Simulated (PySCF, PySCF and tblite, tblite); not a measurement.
# butyl formate (C₅H₁₀O₂): a path driven as rotation about a bond, and NMR exchange, part 2 of 2

PySCF and tblite. Atoms count from 0. Earlier steps stand in the parts before.

## 9. Shieldings, end: PBE0/pcSseg-1

Job settings and geometry (Å):

```
{"job": {"kind": "nmr", "xc": "PBE0", "basis": "pcSseg-1", "pop": false}, "charge": 0, "multiplicity": 1}
C     -2.390427     0.066361     0.017623
C     -0.920212    -0.128905    -0.331399
C     -0.063316    -0.279442     0.924230
C      1.421458    -0.455831     0.604909
O      1.970874     0.734234     0.063178
C      2.144050     0.836581    -1.243630
O      2.515270     1.830269    -1.785718
H     -2.522753     0.959940     0.622966
H     -2.984172     0.174075    -0.886452
H     -2.767148    -0.786781     0.577626
H     -0.571149     0.730698    -0.908388
H     -0.811123    -1.019993    -0.955185
H     -0.178789     0.605393     1.552160
H     -0.394415    -1.148987     1.494742
H      1.984122    -0.659909     1.519815
H      1.564768    -1.285892    -0.099720
H      1.923561    -0.107595    -1.795060
```

What it wrote:

```text
coarse grid: 13808 points
cycle   1  E = -346.3401149465  dE =  9.342e-01  |g| = 9.035e-01  |ddm| = 3.454e+00
cycle   2  E = -345.9629145499  dE =  3.772e-01  |g| = 1.674e+00  |ddm| = 1.687e+00
cycle   3  E = -346.4863935585  dE = -5.235e-01  |g| = 2.712e-01  |ddm| = 1.220e+00
cycle   4  E = -346.4995710816  dE = -1.318e-02  |g| = 9.092e-02  |ddm| = 2.196e-01
cycle   5  E = -346.5008669138  dE = -1.296e-03  |g| = 2.353e-02  |ddm| = 5.556e-02
cycle   6  E = -346.5009854632  dE = -1.185e-04  |g| = 5.580e-03  |ddm| = 1.900e-02
cycle   7  E = -346.5009917861  dE = -6.323e-06  |g| = 1.285e-03  |ddm| = 4.470e-03
final grid: 132176 points
cycle   8  E = -346.5640752027  dE = -2.540e-05  |g| = 1.396e-02  |ddm| = 2.693e-02
cycle   9  E = -346.5640221702  dE =  5.303e-05  |g| = 2.198e-02  |ddm| = 2.127e-02
cycle  10  E = -346.5641111834  dE = -8.901e-05  |g| = 3.101e-03  |ddm| = 1.357e-02
cycle  11  E = -346.5641129829  dE = -1.799e-06  |g| = 4.280e-04  |ddm| = 1.916e-03
cycle  12  E = -346.5641130122  dE = -2.936e-08  |g| = 1.610e-04  |ddm| = 3.924e-04
cycle  13  E = -346.5641130177  dE = -5.410e-09  |g| = 2.319e-05  |ddm| = 1.234e-04
cycle  14  E = -346.5641130178  dE = -1.152e-10  |g| = 7.737e-06  |ddm| = 2.814e-05
converged SCF energy = -346.5641130178

GIAO shielding tensors (ppm)
atom      isotropic    diamagn.    paramagn.     s11        s22        s33       span
  0 C      170.432     245.492     -75.060    159.891    163.665    187.741     27.850
  1 C      162.846     250.259     -87.413    148.112    169.255    171.172     23.060
  2 C      149.209     250.662    -101.453    134.602    147.115    165.909     31.306
  3 C      116.460     247.193    -130.734     85.372    109.982    154.026     68.654
  4 O      114.153     399.605    -285.452   -104.016    204.666    241.809    345.825
  5 C       21.141     249.965    -228.823    -76.282     55.303     84.403    160.686
  6 O     -119.884     395.948    -515.832   -421.577   -208.134    270.058    691.635
  7 H       30.754      29.583       1.171     26.449     28.887     36.925     10.477
  8 H       30.343      28.471       1.872     25.572     27.690     37.767     12.195
  9 H       30.749      29.242       1.507     26.576     28.798     36.874     10.298
 10 H       30.192      33.983      -3.791     24.601     31.171     34.804     10.203
 11 H       30.731      33.151      -2.420     25.866     30.439     35.888     10.022
 12 H       29.962      32.673      -2.711     25.952     29.635     34.299      8.347
 13 H       30.446      32.562      -2.116     26.112     29.706     35.519      9.408
 14 H       27.267      29.068      -1.801     22.312     27.113     32.375     10.063
 15 H       27.780      31.444      -3.664     24.223     27.585     31.531      7.308
 16 H       23.730      29.370      -5.640     20.843     24.911     25.437      4.594
```

Run time: 17 s. Hardware: 1 thread of Arm Neoverse V2, shared host; peak memory 0.78 GiB.

This run: HOMO -8.07 eV, LUMO 0.24 eV; dipole 4.41 D.

## 10. The path in numbers

Job settings and geometry (Å):

```
{"job": {"smiles": "CCCCOC=O", "charge": 0, "mult": 1, "motion": "rotation", "what": "ester", "atoms": [5, 4], "drives": [{"terms": [["t", [6, 5, 4, 3], 0.5], ["t", [16, 5, 4, 3], 0.5]], "by": 180, "n": 12}], "study": "path", "level": {"kind": "nmr", "xc": "PBE0", "basis": "pcSseg-1"}, "fields": [60, 80, 100], "first": 4, "seed": 250, "kind": "path"}, "charge": 0, "multiplicity": 1}
C     -2.407209     0.198973     0.060041
C     -0.943128     0.029242    -0.324817
C     -0.097587    -0.404866     0.871064
C      1.363611    -0.639334     0.498183
O      1.999696     0.590185     0.127223
C      2.273027     0.783865    -1.147480
O      2.076673     0.033206    -2.057010
H     -2.513479     0.951689     0.838210
H     -2.992963     0.510381    -0.801057
H     -2.815190    -0.738185     0.432429
H     -0.560437     0.974387    -0.716312
H     -0.856521    -0.716137    -1.118183
H     -0.145367     0.357843     1.650855
H     -0.492484    -1.336350     1.280932
H      1.923253    -1.021124     1.356050
H      1.440995    -1.340392    -0.338954
H      2.740113     1.778649    -1.255652
```

What it wrote:

```text
stationary points (kcal/mol above the start)
  n  kind          group   xTB      DFT    lowest mode
  0  minimum      C1       0.00     0.00      41.6
  1  saddle       C1      16.49    13.28    -296.7
  2  minimum      C1       4.55     4.40      57.6

GFN2-xTB energies: T/K, barrier G, reaction G (kcal/mol), k forward, k back (1/s)
 150.00    15.39     4.31   1.19e-10   0.000225
 200.00    15.39     4.29   6.42e-05       3.15
 250.00    15.39     4.27      0.182        987
 298.15    15.41     4.25       31.5   4.08e+04
 350.00    15.44     4.21   1.68e+03   7.18e+05
 400.00    15.47     4.18   2.94e+04   5.66e+06
 500.00    15.57     4.11   1.63e+06   1.03e+08

PBE0/pcSseg-1 + D3(BJ) energies: T/K, barrier G, reaction G (kcal/mol), k forward, k back (1/s)
 150.00    12.18     4.15   5.69e-06       6.42
 200.00    12.17     4.14      0.207    6.9e+03
 250.00    12.18     4.12        117   4.65e+05
 298.15    12.20     4.09   7.12e+03   7.11e+06
 350.00    12.22     4.06    1.7e+05   5.83e+07
 400.00    12.26     4.03   1.67e+06   2.65e+08
 500.00    12.36     3.96   4.14e+07   2.22e+09
```

Barriers by level (kcal/mol; entropies in cal/(mol K)). Zero-point and thermal terms come from xTB in every row. ΔG‡ leaves symmetry out; the rate counts one path; effective ΔG‡, where given, is the barrier that would give that rate by Eyring's equation alone:

```csv
level,ΔE‡,with zero-point,ΔH‡,ΔS‡,ΔG‡ (298 K),ΔE of reaction,k at 298 K (1/s),effective ΔG‡
GFN2-xTB,16.49,15.41,15.27,-0.5,15.41,4.55,32,15.41
PBE0/pcSseg-1 + D3(BJ),13.28,12.20,12.06,-0.5,12.20,4.40,7.1e+03,12.20
```

Sites that the driver pairs across this motion, and where their lines would merge (no couplings; faster rotations or exchange between molecules can average them sooner):

```
nucleus        sites: shielding (ppm)  proton frequency (MHz)  spread (Hz)  coalescence (K)  lines at 298 K
    17O   O6: -95.1; O6 (end): -119.9                     100          336        not given               –
    13C    C3: 122.9; C3 (end): 116.5                     100          161        not given               –
     1H  H15: 26.19; H15 (end): 27.78                     100          159        not given               –
    17O    O4: 119.9; O4 (end): 114.2                     100           77        not given               –
     1H  H14: 27.89; H14 (end): 27.27                     100           62        not given               –
     1H  H11: 30.41; H11 (end): 30.73                     100           33        not given               –
     1H  H16: 23.52; H16 (end): 23.73                     100           21        not given               –
    13C    C1: 162.1; C1 (end): 162.8                     100           19        not given               –
```

A dash: the driver gave no coalescence for this row (it judged the minor form too scarce).

Rows that set an atom against itself at the end compare its shielding in the two forms.

Lines of quadrupolar nuclei are broad, so their coalescence could hardly be seen.

## 11. Shieldings, start: HF/pcSseg-1

Job settings and geometry (Å):

```
{"job": {"kind": "nmr", "xc": "HF", "basis": "pcSseg-1", "pop": false}, "charge": 0, "multiplicity": 1}
C     -2.407209     0.198973     0.060041
C     -0.943128     0.029242    -0.324817
C     -0.097587    -0.404866     0.871064
C      1.363611    -0.639334     0.498183
O      1.999696     0.590185     0.127223
C      2.273027     0.783865    -1.147480
O      2.076673     0.033206    -2.057010
H     -2.513479     0.951689     0.838210
H     -2.992963     0.510381    -0.801057
H     -2.815190    -0.738185     0.432429
H     -0.560437     0.974387    -0.716312
H     -0.856521    -0.716137    -1.118183
H     -0.145367     0.357843     1.650855
H     -0.492484    -1.336350     1.280932
H      1.923253    -1.021124     1.356050
H      1.440995    -1.340392    -0.338954
H      2.740113     1.778649    -1.255652
```

What it wrote:

```text
final grid: 132176 points
cycle   1  E = -344.6780103367  dE =  1.509e+00  |g| = 8.350e-01  |ddm| = 3.359e+00
cycle   2  E = -344.7886191489  dE = -1.106e-01  |g| = 5.549e-01  |ddm| = 7.569e-01
cycle   3  E = -344.8415157993  dE = -5.290e-02  |g| = 8.882e-02  |ddm| = 3.207e-01
cycle   4  E = -344.8436804076  dE = -2.165e-03  |g| = 3.860e-02  |ddm| = 8.797e-02
cycle   5  E = -344.8440188319  dE = -3.384e-04  |g| = 8.672e-03  |ddm| = 3.034e-02
cycle   6  E = -344.8440621684  dE = -4.334e-05  |g| = 4.588e-03  |ddm| = 1.225e-02
cycle   7  E = -344.8440769148  dE = -1.475e-05  |g| = 1.543e-03  |ddm| = 8.886e-03
cycle   8  E = -344.8440785694  dE = -1.655e-06  |g| = 3.739e-04  |ddm| = 3.160e-03
cycle   9  E = -344.8440786507  dE = -8.134e-08  |g| = 9.851e-05  |ddm| = 7.102e-04
cycle  10  E = -344.8440786548  dE = -4.050e-09  |g| = 2.630e-05  |ddm| = 1.393e-04
cycle  11  E = -344.8440786551  dE = -3.441e-10  |g| = 6.781e-06  |ddm| = 4.688e-05
converged SCF energy = -344.8440786551

GIAO shielding tensors (ppm)
atom      isotropic    diamagn.    paramagn.     s11        s22        s33       span
  0 C      176.668     244.134     -67.466    167.017    170.902    192.085     25.068
  1 C      171.081     247.868     -76.786    159.561    175.533    178.151     18.591
  2 C      159.057     248.629     -89.572    145.139    157.945    174.087     28.948
  3 C      133.870     244.981    -111.111     98.998    138.426    164.185     65.187
  4 O      165.394     401.182    -235.789     -6.950    233.805    269.325    276.275
  5 C       23.838     242.897    -219.060    -88.579     67.750     92.342    180.922
  6 O      -87.408     401.510    -488.917   -395.303   -201.602    334.682    729.986
  7 H       31.211      29.850       1.361     26.625     29.269     37.739     11.113
  8 H       30.783      28.952       1.831     25.773     28.025     38.553     12.780
  9 H       31.181      29.684       1.497     26.715     29.145     37.681     10.966
 10 H       30.916      34.467      -3.551     25.216     31.991     35.541     10.326
 11 H       30.874      33.568      -2.694     25.344     30.857     36.420     11.075
 12 H       30.542      32.908      -2.366     26.161     29.963     35.502      9.341
 13 H       31.058      33.081      -2.023     26.486     29.976     36.711     10.225
 14 H       28.392      30.146      -1.755     22.888     27.668     34.619     11.732
 15 H       26.939      32.078      -5.138     23.346     27.512     29.960      6.614
 16 H       24.164      26.026      -1.862     19.795     24.389     28.308      8.513
```

Run time: 7.6 s. Hardware: 1 thread of Arm Neoverse V2, shared host; peak memory 0.78 GiB.

This run: HOMO -12.20 eV, LUMO 4.34 eV; dipole 2.16 D.

## 12. Single-point energy, saddle of leg 1: HF/pcSseg-1

Job settings and geometry (Å):

```
{"job": {"kind": "sp", "xc": "HF", "basis": "pcSseg-1", "pop": false}, "charge": 0, "multiplicity": 1}
C     -2.600200     0.079401     0.340169
C     -1.220531    -0.096957    -0.280502
C     -0.151043    -0.332228     0.783701
C      1.237516    -0.472410     0.175912
O      1.606692     0.782122    -0.402591
C      2.816668     0.820541    -1.000361
O      3.011698     0.608723    -2.152668
H     -2.610635     0.934270     1.012488
H     -3.346756     0.242476    -0.432933
H     -2.881085    -0.805703     0.907374
H     -0.955473     0.794007    -0.850748
H     -1.235883    -0.944386    -0.969366
H     -0.142053     0.505440     1.482577
H     -0.371585    -1.244421     1.341708
H      1.972877    -0.742249     0.947892
H      1.241958    -1.245940    -0.602977
H      3.627835     1.117315    -0.299677
```

What it wrote:

```text
final grid: 132176 points
cycle   1  E = -344.6475011917  dE =  1.471e+00  |g| = 8.649e-01  |ddm| = 3.364e+00
cycle   2  E = -344.7636327082  dE = -1.161e-01  |g| = 5.972e-01  |ddm| = 8.060e-01
cycle   3  E = -344.8244433026  dE = -6.081e-02  |g| = 8.759e-02  |ddm| = 3.390e-01
cycle   4  E = -344.8268050991  dE = -2.362e-03  |g| = 3.959e-02  |ddm| = 8.938e-02
cycle   5  E = -344.8271976732  dE = -3.926e-04  |g| = 1.044e-02  |ddm| = 3.333e-02
cycle   6  E = -344.8272593443  dE = -6.167e-05  |g| = 5.422e-03  |ddm| = 1.470e-02
cycle   7  E = -344.8272790152  dE = -1.967e-05  |g| = 1.634e-03  |ddm| = 1.068e-02
cycle   8  E = -344.8272806190  dE = -1.604e-06  |g| = 3.878e-04  |ddm| = 3.097e-03
cycle   9  E = -344.8272806954  dE = -7.644e-08  |g| = 1.128e-04  |ddm| = 6.558e-04
cycle  10  E = -344.8272807009  dE = -5.433e-09  |g| = 2.974e-05  |ddm| = 1.533e-04
cycle  11  E = -344.8272807013  dE = -4.882e-10  |g| = 7.001e-06  |ddm| = 5.198e-05
converged SCF energy = -344.8272807013
```

It took 2.7 s on 1 thread of Arm Neoverse V2, shared host; peak memory 0.54 GiB.

Key values: HOMO -12.35 eV, LUMO 3.90 eV; dipole 3.35 D.

## 13. Shieldings, end: HF/pcSseg-1

Job settings and geometry (Å):

```
{"job": {"kind": "nmr", "xc": "HF", "basis": "pcSseg-1", "pop": false}, "charge": 0, "multiplicity": 1}
C     -2.390427     0.066361     0.017623
C     -0.920212    -0.128905    -0.331399
C     -0.063316    -0.279442     0.924230
C      1.421458    -0.455831     0.604909
O      1.970874     0.734234     0.063178
C      2.144050     0.836581    -1.243630
O      2.515270     1.830269    -1.785718
H     -2.522753     0.959940     0.622966
H     -2.984172     0.174075    -0.886452
H     -2.767148    -0.786781     0.577626
H     -0.571149     0.730698    -0.908388
H     -0.811123    -1.019993    -0.955185
H     -0.178789     0.605393     1.552160
H     -0.394415    -1.148987     1.494742
H      1.984122    -0.659909     1.519815
H      1.564768    -1.285892    -0.099720
H      1.923561    -0.107595    -1.795060
```

What it wrote:

```text
final grid: 132176 points
cycle   1  E = -344.6594053136  dE =  1.534e+00  |g| = 8.618e-01  |ddm| = 3.356e+00
cycle   2  E = -344.7715032509  dE = -1.121e-01  |g| = 5.987e-01  |ddm| = 8.411e-01
cycle   3  E = -344.8336983588  dE = -6.220e-02  |g| = 8.834e-02  |ddm| = 3.574e-01
cycle   4  E = -344.8359895917  dE = -2.291e-03  |g| = 3.792e-02  |ddm| = 8.914e-02
cycle   5  E = -344.8363320291  dE = -3.424e-04  |g| = 9.543e-03  |ddm| = 3.005e-02
cycle   6  E = -344.8363865411  dE = -5.451e-05  |g| = 5.146e-03  |ddm| = 1.420e-02
cycle   7  E = -344.8364051618  dE = -1.862e-05  |g| = 1.587e-03  |ddm| = 1.049e-02
cycle   8  E = -344.8364068430  dE = -1.681e-06  |g| = 3.719e-04  |ddm| = 3.296e-03
cycle   9  E = -344.8364069153  dE = -7.228e-08  |g| = 9.606e-05  |ddm| = 6.754e-04
cycle  10  E = -344.8364069188  dE = -3.510e-09  |g| = 2.691e-05  |ddm| = 1.227e-04
cycle  11  E = -344.8364069192  dE = -3.669e-10  |g| = 6.880e-06  |ddm| = 4.595e-05
converged SCF energy = -344.8364069192

GIAO shielding tensors (ppm)
atom      isotropic    diamagn.    paramagn.     s11        s22        s33       span
  0 C      176.959     243.480     -66.521    167.346    171.395    192.135     24.788
  1 C      171.734     248.491     -76.757    158.935    176.986    179.282     20.347
  2 C      158.696     248.705     -90.008    145.246    156.805    174.038     28.793
  3 C      128.545     243.912    -115.367    101.820    121.523    162.292     60.473
  4 O      161.668     400.705    -239.037    -36.056    239.794    281.266    317.321
  5 C       24.273     247.293    -223.021    -86.382     73.694     85.506    171.888
  6 O     -115.900     395.730    -511.630   -439.162   -214.616    306.078    745.240
  7 H       31.092      29.604       1.488     26.453     29.186     37.637     11.184
  8 H       30.743      28.721       2.021     25.717     27.922     38.589     12.872
  9 H       31.116      29.399       1.717     26.604     29.074     37.670     11.066
 10 H       30.812      34.075      -3.263     24.958     31.625     35.853     10.895
 11 H       31.247      33.287      -2.039     26.189     30.731     36.822     10.633
 12 H       30.407      32.669      -2.262     26.114     29.920     35.186      9.072
 13 H       31.035      32.831      -1.795     26.318     30.059     36.729     10.411
 14 H       27.841      29.451      -1.610     22.709     27.338     33.475     10.766
 15 H       28.552      31.500      -2.948     24.885     28.258     32.513      7.628
 16 H       24.507      28.965      -4.458     21.480     25.248     26.794      5.314
```

Wall time 7.6 s (1 thread of Arm Neoverse V2, shared host); peak memory 0.78 GiB.

In short: HOMO -12.17 eV, LUMO 4.02 eV; dipole 4.92 D.

## 14. Second level: HF/pcSseg-1 + D3(BJ)

The job, as its differences from that of step 10:

```diff
@@ -1,2 +1,2 @@
-{"job": {"smiles": "CCCCOC=O", "charge": 0, "mult": 1, "motion": "rotation", "what": "ester", "atoms": [5, 4], "drives": [{"terms": [["t", [6, 5, 4, 3], 0.5], ["t", [16, 5, 4, 3], 0.5]], "by": 180, "n": 12}], "study": "path", "level": {"kind": "nmr", "xc": "PBE0", "basis": "pcSseg-1"}, "fields": [60, 80, 100], "first": 4, "seed": 250, "kind": "path"}, "charge": 0, "multiplicity": 1}
+{"job": {"smiles": "CCCCOC=O", "charge": 0, "mult": 1, "motion": "rotation", "what": "ester", "atoms": [5, 4], "drives": [{"terms": [["t", [6, 5, 4, 3], 0.5], ["t", [16, 5, 4, 3], 0.5]], "by": 180, "n": 12}], "study": "path", "level": {"kind": "nmr", "xc": "HF", "basis": "pcSseg-1", "wide": true}, "fields": [60, 80, 100], "first": 4, "seed": 250, "kind": "pathvar"}, "charge": 0, "multiplicity": 1}
 C     -2.407209     0.198973     0.060041
```

What it wrote:

```text
stationary points (kcal/mol above the start)
  n  kind          group   xTB      DFT    lowest mode
  0  minimum      C1       0.00     0.00      41.6
  1  saddle       C1      16.49    12.02    -296.7
  2  minimum      C1       4.55     5.02      57.6

GFN2-xTB energies: T/K, barrier G, reaction G (kcal/mol), k forward, k back (1/s)
 150.00    15.39     4.31   1.19e-10   0.000225
 200.00    15.39     4.29   6.42e-05       3.15
 250.00    15.39     4.27      0.182        987
 298.15    15.41     4.25       31.5   4.08e+04
 350.00    15.44     4.21   1.68e+03   7.18e+05
 400.00    15.47     4.18   2.94e+04   5.66e+06
 500.00    15.57     4.11   1.63e+06   1.03e+08

PBE0/pcSseg-1 + D3(BJ) energies: T/K, barrier G, reaction G (kcal/mol), k forward, k back (1/s)
 150.00    12.18     4.15   5.69e-06       6.42
 200.00    12.17     4.14      0.207    6.9e+03
 250.00    12.18     4.12        117   4.65e+05
 298.15    12.20     4.09   7.12e+03   7.11e+06
 350.00    12.22     4.06    1.7e+05   5.83e+07
 400.00    12.26     4.03   1.67e+06   2.65e+08
 500.00    12.36     3.96   4.14e+07   2.22e+09

HF/pcSseg-1 + D3(BJ) energies: T/K, barrier G, reaction G (kcal/mol), k forward, k back (1/s)
 150.00    10.92     4.78   0.000384   3.51e+03
 200.00    10.92     4.76       4.88   7.81e+05
 250.00    10.93     4.74   1.46e+03   2.04e+07
 298.15    10.94     4.72   5.93e+04   1.69e+08
 350.00    10.97     4.68   1.03e+06   8.68e+08
 400.00    11.00     4.65    8.1e+06   2.82e+09
 500.00    11.10     4.58   1.46e+08   1.47e+10
```

Barriers by level (kcal/mol; entropies in cal/(mol K)). Zero-point and thermal terms come from xTB in every row. ΔG‡ leaves symmetry out; the rate counts one path; effective ΔG‡, where given, is the barrier that would give that rate by Eyring's equation alone:

```
                 level    ΔE‡  with zero-point    ΔH‡   ΔS‡  ΔG‡ (298 K)  ΔE of reaction  k at 298 K (1/s)  effective ΔG‡
              GFN2-xTB  16.49            15.41  15.27  -0.5        15.41            4.55                32          15.41
PBE0/pcSseg-1 + D3(BJ)  13.28            12.20  12.06  -0.5        12.20            4.40           7.1e+03          12.20
  HF/pcSseg-1 + D3(BJ)  12.02            10.94  10.80  -0.5        10.94            5.02           5.9e+04          10.94
```

## 15. Summary of results

This closing draws on all 2 parts.

| quantity | value |
| --- | --- |
| barrier (PBE0/pcSseg-1 + D3(BJ)) | ΔE‡ 13.3, ΔG‡(298 K) 12.2 kcal/mol |
| barrier (GFN2-xTB) | ΔE‡ 16.5 kcal/mol |
| rate at 298 K | 7.1e+03 s⁻¹ |
| end of the path | 4.4 kcal/mol from the start |

**Reading.** The barrier is 13.3 kcal/mol at the DFT level (xTB: 16.5); with thermal terms and the count of paths the DFT value gives a rate of 7.1e+03 s⁻¹ at 298 K. An error of 1.4 kcal/mol changes that rate tenfold. It was not proven that each saddle links the two ends. HF/pcSseg-1 + D3(BJ) moves the barrier from 13.3 to 12.0 kcal/mol.
